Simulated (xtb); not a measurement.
**C2H10Ge2Se (SMILES C[CH2][GeH2][Se][GeH3]): GFN-FF**

Wanted: a structure relaxation of C2H10Ge2Se. 

The results are computed with xtb 6.7.1.

4 further runs of the same task are left out: 4 set aside as unsound or not needed.

### 1 The structure to begin with

C2H10Ge2Se has 15 atoms, charge 0, and is taken as a singlet. SMILES: `C[CH2][GeH2][Se][GeH3]`. All atoms were displaced at random from a relaxed shape. The run starts from this shape.

Bond lengths: C1–C2 1.543 Å, C2–Ge3 1.830 Å, Ge3–Se4 2.433 Å, Se4–Ge5 2.385 Å, C1–H6 1.021 Å, C1–H7 1.024 Å, C1–H8 1.138 Å, C2–H9 1.116 Å, C2–H10 1.077 Å, Ge3–H11 1.458 Å, Ge3–H12 1.441 Å, Ge5–H13 1.492 Å, Ge5–H14 1.561 Å, Ge5–H15 1.517 Å. Some angles: C1–C2–Ge3 112.7°, C2–Ge3–Se4 116.1°, Ge3–Se4–Ge5 90.4°, C1–C2–H9 111.6°, C1–C2–H10 107.4°, Ge3–C2–H9 113.4°, Ge3–C2–H10 111.2°, C2–C1–H6 113.7°, C2–C1–H7 114.8°, C2–C1–H8 110.4°.

### 2 A geometry optimisation at GFN-FF

The input, mol.coord:

```
$coord
     -1.920396379628     -0.825092220534      3.110394714828  c
      0.806648493558      0.040648008941      2.545895726880  c
      2.312117708002     -1.832354039482      0.059375194836  ge
     -0.151650521501     -2.456247119527     -3.773008283167  se
     -0.620964004552      2.002334904392     -4.238580108491  ge
     -2.796775767185      0.212707572588      4.481542196334  h
     -2.077753874026     -2.644898478549      3.747024548953  h
     -3.172698985157     -0.533148431541      1.386000728846  h
      1.960553059777      0.174742974744      4.307007091463  h
      0.728546112827      2.009969397936      2.039203461084  h
      4.728491606300     -0.892196395220     -0.870067702300  h
      3.002585839418     -4.369840485107      0.765773717482  h
      1.767574227930      3.501851481544     -4.256967143683  h
     -1.892768583686      2.347776839974     -6.877544847008  h
     -2.545857932357      3.099094152603     -2.420663576601  h
$end
```

Command:

```
$ xtb mol.coord --gff -o normal --parallel 1 > out.txt 2> xtb.err
```

Log:

```text
* xtb version 6.7.1
   ID    Z sym.   atoms
    1    6 c      1, 2
    2   32 ge     3, 5
    3   34 se     4
    4    1 h      6-15

           -------------------------------------------------
          |                Calculation Setup                |
           -------------------------------------------------

          program call               : xtb mol.coord --gff -o normal --parallel 1
          coordinate file            : mol.coord
          omp threads                :                     1

          ==================== Thresholds ====================
          CN  :   150.00000
          rep :   500.00000
          disp:  2500.00000
          HB1 :   250.00000
          HB2 :   450.00000

          Pauling EN used:
          Z : 1  EN :  2.20
          Z : 6  EN :  2.55
          Z :32  EN :  2.01
          Z :34  EN :  2.55
          electric field strengths (au): 0.000

           -------------------------------------------------
          |           Force Field Initialization            |
           -------------------------------------------------

          distances ...
          ----------------------------------------
          generating topology and atomic info file ...
          pair mat ...
          computing topology distances matrix with Floyd-Warshall algo ...
          making topology EEQ charges ...
          #fragments for EEQ constrain: 1
          ----------------------------------------
          generating topology and atomic info file ...
          pair mat ...
          computing topology distances matrix with Floyd-Warshall algo ...
          making topology EEQ charges ...
          #fragments for EEQ constrain: 1
          rings ...
          # BATM   90
          # H in HB   5

  atom   neighbors  erfCN metchar sp-hybrid imet pi  qest     coordinates
    1  c       4    3.52   0.00         3    0    0  -0.057   -1.920396   -0.825092    3.110395
    2  c       4    3.48   0.00         3    0    0  -0.065    0.806648    0.040648    2.545896
    3  ge      4    3.52   0.04         3    0    0   0.163    2.312118   -1.832354    0.059375
[... 11 lines of this table left out ...]
   15  h       1    0.96   0.01         0    0    0  -0.020   -2.545858    3.099094   -2.420664

          #atoms :   15
          #bonds :   14
          #angl  :   25
          #tors  :   26
          #nmol  :   1
          #optfrag :   1
           -------------------------------------------------
          |                   G F N - F F                   |
          |          A general generic force-field          |
          |                  Version 1.0.3                  |
           -------------------------------------------------
          Number of HB bonds (bound hydrogen)     0
          Number of HB bonds (unbound hydrogen)   0
          Number of XB bonds                      0

 E+G (total)                   0 d,  0 h,  0 min,  0.001 sec
 distance/D3 list               ...        0 min,  0.000 sec (  0.581%)
 non bonded repulsion           ...        0 min,  0.000 sec (  7.703%)
 dCN                            ...        0 min,  0.000 sec (  2.980%)
 EEQ energy and q               ...        0 min,  0.000 sec (  6.238%)
 D3                             ...        0 min,  0.000 sec (  8.205%)
 EEQ gradient                   ...        0 min,  0.000 sec ( 32.251%)
 bonds                          ...        0 min,  0.000 sec (  6.573%)
 bend and torsion               ...        0 min,  0.000 sec (  8.125%)
 bonded ATM                     ...        0 min,  0.000 sec ( 21.390%)
 HB/XB (incl list setup)        ...        0 min,  0.000 sec (  3.677%)

         :::::::::::::::::::::::::::::::::::::::::::::::::::::
         ::                     SUMMARY                     ::
         :::::::::::::::::::::::::::::::::::::::::::::::::::::
         :: total energy              -1.462329826292 Eh    ::
         :: gradient norm              0.146833723322 Eh/a0 ::
         ::.................................................::
         :: bond energy               -1.570025861300 Eh    ::
         :: angle energy               0.045120113638 Eh    ::
         :: torsion energy            -0.000588965890 Eh    ::
         :: repulsion energy           0.092371853220 Eh    ::
         :: electrostat energy        -0.018253507730 Eh    ::
         :: dispersion energy         -0.009649281117 Eh    ::
         :: HB energy                  0.000000000000 Eh    ::
         :: XB energy                  0.000000000000 Eh    ::
         :: bonded atm energy         -0.001304177114 Eh    ::
         :: external energy            0.000000000000 Eh    ::
         :: add. restraining           0.000000000000 Eh    ::
         :: total charge              -0.000000000000 e     ::
         :::::::::::::::::::::::::::::::::::::::::::::::::::::

[... 26 lines left out ...]
          :   energy convergence         0.5000000E-05 Eh   :
          :   grad. convergence          0.1000000E-02 Eh/α :
[... 20 lines left out ...]
 * total energy  :    -1.4623298 Eh     change        0.0000000E+00 Eh
[... 8 lines left out ...]
 * total energy  :    -1.4816687 Eh     change       -0.1933885E-01 Eh
[... 8 lines left out ...]
 * total energy  :    -1.4869901 Eh     change       -0.5321373E-02 Eh
[... 8 lines left out ...]
 * total energy  :    -1.4877711 Eh     change       -0.7810692E-03 Eh
[... 8 lines left out ...]
 * total energy  :    -1.4880921 Eh     change       -0.3209744E-03 Eh
[... 8 lines left out ...]
 * total energy  :    -1.4881874 Eh     change       -0.9526909E-04 Eh
[... 8 lines left out ...]
 * total energy  :    -1.4882286 Eh     change       -0.4125082E-04 Eh
[... 8 lines left out ...]
 * total energy  :    -1.4882601 Eh     change       -0.3144477E-04 Eh
[... 8 lines left out ...]
 * total energy  :    -1.4882844 Eh     change       -0.2435687E-04 Eh
[... 8 lines left out ...]
 * total energy  :    -1.4882947 Eh     change       -0.1026563E-04 Eh
[... 8 lines left out ...]
 * total energy  :    -1.4883009 Eh     change       -0.6192022E-05 Eh
[... 8 lines left out ...]
 * total energy  :    -1.4883036 Eh     change       -0.2748050E-05 Eh
[... 4 lines left out ...]
   *** GEOMETRY OPTIMIZATION CONVERGED AFTER 12 ITERATIONS ***
[... 2 lines left out ...]
 total energy gain   :        -0.0259738 Eh      -16.2988 kcal/mol
[... 15 lines left out ...]
 final structure:
[... 9 lines left out ...]
 Bond Distances (Angstroems)
 ---------------------------
C1-C2=1.5037         C1-H6=1.0938         C1-H7=1.0929         C1-H8=1.0932         C2-C1=1.5037         C2-Ge3=1.9545
C2-H9=1.0928         C2-H10=1.0926        Ge3-C2=1.9545        Ge3-Se4=2.3331       Ge3-H11=1.5292       Ge3-H12=1.5289
Se4-Ge3=2.3331       Se4-Ge5=2.3490       Ge5-Se4=2.3490       Ge5-H13=1.5307       Ge5-H14=1.5314       Ge5-H15=1.5305
H6-C1=1.0938         H7-C1=1.0929         H8-C1=1.0932         H9-C2=1.0928         H10-C2=1.0926        H11-Ge3=1.5292
H12-Ge3=1.5289       H13-Ge5=1.5307       H14-Ge5=1.5314       H15-Ge5=1.5305
 C  H  Rav=1.0931 sigma=0.0004  Rmin=1.0926  Rmax=1.0938     5
 C  C  Rav=1.5037 sigma=0.0000  Rmin=1.5037  Rmax=1.5037     1
 Ge H  Rav=1.5301 sigma=0.0010  Rmin=1.5289  Rmax=1.5314     5
 Ge C  Rav=1.9545 sigma=0.0000  Rmin=1.9545  Rmax=1.9545     1
 Se Ge Rav=2.3410 sigma=0.0080  Rmin=2.3331  Rmax=2.3490     2

 selected bond angles (degree)
 --------------------
H6-C1-C2=112.06                H7-C1-C2=111.14                H7-C1-H6=107.71                H8-C1-C2=111.20
H8-C1-H6=107.55                H8-C1-H7=106.95                Ge3-C2-C1=109.95               H9-C2-C1=112.03
H9-C2-Ge3=108.23               H10-C2-C1=111.71               H10-C2-Ge3=107.52              H10-C2-H9=107.22
Se4-Ge3-C2=113.22              H11-Ge3-C2=107.83              H11-Ge3-Se4=111.56             H12-Ge3-C2=108.01
H12-Ge3-Se4=111.50             H12-Ge3-H11=104.23             Ge5-Se4-Ge3= 97.20             H13-Ge5-Se4=113.77
H14-Ge5-Se4=114.07             H14-Ge5-H13=104.90             H15-Ge5-Se4=113.71             H15-Ge5-H13=104.64
H15-Ge5-H14=104.73

 selected dihedral angles (degree)
 ---------------------------------
Ge3-C2-C1-H6=179.85           Ge3-C2-C1-H7= 59.28           Ge3-C2-C1-H8=300.25           H9-C2-C1-H6= 59.46
H9-C2-C1-H7=298.89            H9-C2-C1-H8=179.86            H10-C2-C1-H6=299.14           H10-C2-C1-H7=178.57
H10-C2-C1-H8= 59.54           Se4-Ge3-C2-C1= 56.20          Se4-Ge3-C2-H9=178.87          Se4-Ge3-C2-H10=294.39
H11-Ge3-C2-C1=180.13          H11-Ge3-C2-H9=302.79          H11-Ge3-C2-H10= 58.31         H12-Ge3-C2-C1=292.22
H12-Ge3-C2-H9= 54.88          H12-Ge3-C2-H10=170.40         Ge5-Se4-Ge3-C2= 50.46         Ge5-Se4-Ge3-H11=288.60
Ge5-Se4-Ge3-H12=172.51        H13-Ge5-Se4-Ge3= 50.57        H14-Ge5-Se4-Ge3=170.86        H15-Ge5-Se4-Ge3=290.89
           -------------------------------------------------
          |                Final Singlepoint                |
           -------------------------------------------------
         :::::::::::::::::::::::::::::::::::::::::::::::::::::
         ::                     SUMMARY                     ::
         :::::::::::::::::::::::::::::::::::::::::::::::::::::
         :: total energy              -1.488303623735 Eh    ::
         :: gradient norm              0.000572362929 Eh/a0 ::
         ::.................................................::
         :: bond energy               -1.571515951876 Eh    ::
         :: angle energy               0.034951365663 Eh    ::
         :: torsion energy            -0.000862235824 Eh    ::
         :: repulsion energy           0.078617507645 Eh    ::
         :: electrostat energy        -0.018509712245 Eh    ::
         :: dispersion energy         -0.009624234009 Eh    ::
         :: HB energy                  0.000000000000 Eh    ::
         :: XB energy                  0.000000000000 Eh    ::
         :: bonded atm energy         -0.001360363089 Eh    ::
         :: external energy            0.000000000000 Eh    ::
         :: add. restraining           0.000000000000 Eh    ::
         :: total charge               0.000000000000 e     ::
         :::::::::::::::::::::::::::::::::::::::::::::::::::::

           -------------------------------------------------
          |                Property Printout                |
           -------------------------------------------------

molecular dipole:
                 x           y           z       tot (Debye)
 q only:        0.094       0.452       0.442       1.625
           -------------------------------------------------
          |                Geometry Summary                 |
           -------------------------------------------------

      molecular mass/u    :      258.3153682
   center of mass at/Å    :        0.1943884      -0.3755110      -1.1275104
  moments of inertia/u·Å² :        0.3062202E+03   0.6509894E+03   0.7933341E+03
rotational constants/cm⁻¹ :        0.5505069E-01   0.2589540E-01   0.2124910E-01

 * 13 selected distances

     #   Z          #   Z                                           value/Å
     1   6 c        2   6 c                                       1.5037030
     2   6 c        3  32 ge                                      1.9545195
     3  32 ge       4  34 se                                      2.3330519 (max)
     1   6 c        6   1 h                                       1.0937552
     1   6 c        7   1 h                                       1.0929057
     1   6 c        8   1 h                                       1.0932480
     2   6 c        9   1 h                                       1.0928236
     2   6 c       10   1 h                                       1.0926416 (min)
     3  32 ge      11   1 h                                       1.5291663
     3  32 ge      12   1 h                                       1.5289077
     5  32 ge      13   1 h                                       1.5307203
     5  32 ge      14   1 h                                       1.5314113
     5  32 ge      15   1 h                                       1.5304665

 * 5 distinct bonds (by element types)

   Z      Z             #   av. dist./Å        max./Å        min./Å
   1 H    6 C           5     1.0930748     1.0937552     1.0926416
   6 C    6 C           1     1.5037030     1.5037030     1.5037030
   1 H   32 Ge          5     1.5301344     1.5314113     1.5289077
   6 C   32 Ge          1     1.9545195     1.9545195     1.9545195
  32 Ge  34 Se          1     2.3330519     2.3330519     2.3330519

optimized geometry written to: xtbopt.coord

           -------------------------------------------------
          | TOTAL ENERGY               -1.488303623735 Eh   |
          | GRADIENT NORM               0.000572362929 Eh/α |
           -------------------------------------------------
########################################################################
[WARNING] Runtime exception occurred
-1- gfnff_setup: Could not read topology file.
########################################################################

------------------------------------------------------------------------
------------------------------------------------------------------------
 total:
 * wall-time:     0 d,  0 h,  0 min,  0.017 sec
 *  cpu-time:     0 d,  0 h,  0 min,  0.015 sec
 * ratio c/w:     0.917 speedup
 SCF:
 * wall-time:     0 d,  0 h,  0 min,  0.001 sec
 *  cpu-time:     0 d,  0 h,  0 min,  0.001 sec
 * ratio c/w:     0.759 speedup
 ANC optimizer:
 * wall-time:     0 d,  0 h,  0 min,  0.010 sec
 *  cpu-time:     0 d,  0 h,  0 min,  0.009 sec
 * ratio c/w:     0.929 speedup
```

Standard error:

```text
normal termination of xtb
```

It took 0.073 s on 1 thread of Intel Xeon at 2.50GHz (Skylake/Cascade Lake), shared host.

Steps, from the record of the run:

| step | energy from the first frame kept (eV) |
| --- | --- |
| 0 | 0.0000 |
| 1 | -0.5262 |
| 2 | -0.6710 |
| 3 | -0.6923 |
| 4 | -0.7010 |
| 5 | -0.7036 |
| 6 | -0.7047 |
| 7 | -0.7056 |
| 8 | -0.7063 |
| 9 | -0.7065 |
| 10 | -0.7067 |
| 11 | -0.7068 |

After the run. Bond lengths: C1–C2 1.504 Å, C2–Ge3 1.955 Å, Ge3–Se4 2.333 Å, Se4–Ge5 2.349 Å, C1–H6 1.094 Å, C1–H7 1.093 Å, C1–H8 1.093 Å, C2–H9 1.093 Å, C2–H10 1.093 Å, Ge3–H11 1.529 Å, Ge3–H12 1.529 Å, Ge5–H13 1.531 Å, Ge5–H14 1.531 Å, Ge5–H15 1.530 Å. Some angles: C1–C2–Ge3 110.0°, C2–Ge3–Se4 113.2°, Ge3–Se4–Ge5 97.2°, C1–C2–H9 112.0°, C1–C2–H10 111.7°, Ge3–C2–H9 108.2°, Ge3–C2–H10 107.5°, C2–C1–H6 112.1°, C2–C1–H7 111.1°, C2–C1–H8 111.2°.

### 3 Results

At GFN-FF:

| quantity | value |
| --- | --- |
| steric energy (arbitrary zero) | -1.48830 Eh |
| dipole moment (from atomic charges) | 1.62 D |
| dispersion energy | -25.27 kJ/mol |

At the final geometry: Bond lengths: C1–C2 1.504 Å, C2–Ge3 1.955 Å, Ge3–Se4 2.333 Å, Se4–Ge5 2.349 Å, C1–H6 1.094 Å, C1–H7 1.093 Å, C1–H8 1.093 Å, C2–H9 1.093 Å, C2–H10 1.093 Å, Ge3–H11 1.529 Å, Ge3–H12 1.529 Å, Ge5–H13 1.531 Å, Ge5–H14 1.531 Å, Ge5–H15 1.530 Å. Some angles: C1–C2–Ge3 110.0°, C2–Ge3–Se4 113.2°, Ge3–Se4–Ge5 97.2°, C1–C2–H9 112.0°, C1–C2–H10 111.7°, Ge3–C2–H9 108.2°, Ge3–C2–H10 107.5°, C2–C1–H6 112.1°, C2–C1–H7 111.1°, C2–C1–H8 111.2°. The optimisation took 12 steps and changed the energy by -0.707 eV.
